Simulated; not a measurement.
# GaP₂H (singlet): the correlation ladder at distance P2–P3 = 4.337 Å, cc-pVDZ

One table from this session's results is given with a row withheld; the runs are named, their logs left out.

Computed with an electronic-structure code, Gaussian basis. Level: cc-pVDZ, core rule «outside noble gas», up to 24 orbitals frozen.

To be run: UHF; CCSD(T) on RHF; BCCD(T) on RHF; CISD; CASSCF and MRCISD+Q, 2 electrons in 2 orbitals; CASSCF and NEVPT2, 2 electrons in 2 orbitals.

37 further runs of the same task are left out: 2 for a mislabelled method, 2 for a known fault of the program, 26 that didn't finish, 7 set aside as unsound or not needed.

## What is computed

The geometry derives from a PBE0/def2-TZVP stationary point (not a proven minimum). One bond is set to the value named and the two fragments are kept rigid. No spin-orbit coupling is included. The filled d shell of Ga may be among the frozen orbitals whatever the setting's name suggests; the logs give the count.

4 atoms, charge 0, spin multiplicity 1.

Atoms are counted from 1 here; the program's logs count them from 0.

Bond lengths: Ga1–P2 2.452 Å, P2–H4 1.608 Å. Angles: Ga1–P2–H4 53.9°.

The first run:

in.yaml

```yaml
crystal:
  periodic: [false, false, false]
  atoms:
    - {symbol: Ga, position_ang: [-0.000003, -0.336836, 2.697841]}
    - {symbol: P, position_ang: [0.000006, -0.519709, 0.252915]}
    - {symbol: P, position_ang: [-0.000021, 0.010452, -4.051559]}
    - {symbol: H, position_ang: [0.000019, 0.846092, 1.100804]}
basis:
  gaussian: {orbitals: cc-pVDZ}
magnetization: {spin_polarized: true, initial_magnetization: 0}
hamiltonian: {xc: hf}
output: {orbitals: {seedname: orbitals}}
```

Launch:

```sh
> dft run in.yaml --threads 1 --pin off --events-out ev --progress --plain --max-ram 2393MiB
```

Steps of the session up to this table: UHF; CCSD(T) on RHF; BCCD(T) on RHF; CISD; CASSCF and MRCISD+Q, 2 electrons in 2 orbitals; CASSCF and NEVPT2, 2 electrons in 2 orbitals.

One of the session's tables, all rows but one given; the rest of the session is left out.

| method | from RCCSD(T) (meV) |
| --- | --- |
| RMP2 | +2865.2 |
| RCCSD | +1442.1 |
| RCCSD(T) | 0 |
| BCCD(T) | +28.0 |
| CASSCF pair | ? |
| NEVPT2 pair | +2204.1 |
| MRCISD pair | +1677.9 |
| MRCISD+Q pair | +563.8 |

Q: Estimate the row for CASSCF pair from the others.

As computed: from RCCSD(T) (meV): +8316.7. In the column «from RCCSD(T) (meV)» it is the highest.

Not comparable, so not listed: CISD (they don't share determinant, frozen orbitals or solution with the rows shown, or repeat one).

Left out of the table: RHF (another determinant or state than the rows shown).

To keep in mind: The report flags that the cluster equations may have other roots. The program flags RCCSD(T), BCCD(T) as in doubt, so the zero of the table is itself unsure. Warnings in the runs' records: other roots.

Run times: 6 timed runs behind this (inputs of 4 atoms) needed 8.5 to 76 s of wall time each (median 28 s), on one thread of Arm Neoverse V2. For example: BCCD(T)/cc-pVDZ, 76 s; CCSD(T)/cc-pVDZ, 76 s. Each time covers all that its run computed. The hosts were shared, and the program was a development build.
